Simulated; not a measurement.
**CBr: test of scalar relativity**

A script is to give a test of scalar relativity; the system is CBr.

Program: an electronic-structure code, driven from Python. The levels of theory stand in the script. These are calculated values, not measurements.

## Step 1: The structure

Bond lengths: C1–Br2 1.825 Å.

No structure file is read: the coordinates are typed or built in the script.

## Step 2: The script

cbr_x2c.py

```python
import warnings

import dft as az
import numpy as np


def main() -> None:
    warnings.simplefilter("ignore", az.DeckWarning)

    geometry_ang = [
        ("C", [0.0, 0.0, 0.0]),
        ("Br", [0.0, 0.0, 1.825]),
    ]
    mol = az.Crystal.molecule()
    for symbol, xyz in geometry_ang:
        mol = mol.atom(symbol, xyz)

    job = mol.calculation()
    job = job.functional("hf")
    job = job.spin("collinear", total=1).forces()
    sets = {"none": "cc-pVTZ", "scalar": "cc-pVTZ-DK"}
    found = {kind: job.basis(gaussian=basis).pseudopotentials(relativity=kind).run(threads=1).report for kind, basis in sets.items()}
    for kind, each in found.items():
        dipole = 4.803205 * np.linalg.norm(each["charge_distribution"]["dipole_moment_e_ang"])
        print(f"{kind:7s} E = {each['free_energy_ev']:.4f} eV  dipole {dipole:.3f} D  largest force component {np.abs(each['forces_ev_ang']).max():.4f} eV/A")
    print(f"relativity lowers the total energy by {found['none']['free_energy_ev'] - found['scalar']['free_energy_ev']:.3f} eV")


if __name__ == "__main__":
    main()
```

## Step 3: What the engine is handed

The engine receives this input (first run):

```yaml
crystal:
  periodic: [false, false, false]
  atoms:
    - { symbol: C, position_ang: [0.0, 0.0, 0.0] }
    - { symbol: Br, position_ang: [0.0, 0.0, 1.825] }
basis:
  gaussian:
    orbitals: cc-pVTZ
hamiltonian:
  xc: hf
  pseudopotentials:
    relativity: none
magnetization:
  spin_polarized: true
  initial_magnetization: 1.0
output:
  forces: true
```

## Step 4: Running it

The run is started by

```bash
$ python cbr_x2c.py
```

The program printed:

```text
none    E = -71027.0719 eV  dipole 0.998 D  largest force component 0.3101 eV/A
scalar  E = -71897.8973 eV  dipole 1.009 D  largest force component 0.2487 eV/A
relativity lowers the total energy by 870.825 eV
```

It took 6.6 s on 1 thread of Arm Neoverse V2, shared host; peak memory 0.2 GiB.

## Step 5: Inputs of later runs

The engine's inputs for the other runs:

Run 2, against run 1:

```diff
@@ -8 +8 @@
-    orbitals: cc-pVTZ
+    orbitals: cc-pVTZ-DK
@@ -12 +12 @@
-    relativity: none
+    relativity: scalar
```

## Step 6: The runs side by side

One row for each of the 2 runs:

```csv
run,basis,relativity,energy (eV),<S²>,SCF cycles,CPU time (s)
1,cc-pVTZ,none,-71027.0719,0.77,152,3.4
2,cc-pVTZ-DK,scalar,-71897.8973,0.76,115,2.8
```

## Step 7: What came out

```
                                 quantity       value
relativistic lowering of the total energy  870.825 eV
                            runs compared           2
```

The total moves by -870.8 eV, nearly all in the cores, and the dipole from 1.00 to 1.01 D. Reading the output:
- The geometry is a force-field or estimated start, not a minimum of this method. The basis set changes with the Hamiltonian (a set recontracted for scalar relativity), and most of the change in the total lies in the cores.
- The run takes the species as open-shell (spin multiplicity 2), which needn't be its ground state.
- The spin state was assumed, and another may lie lower.
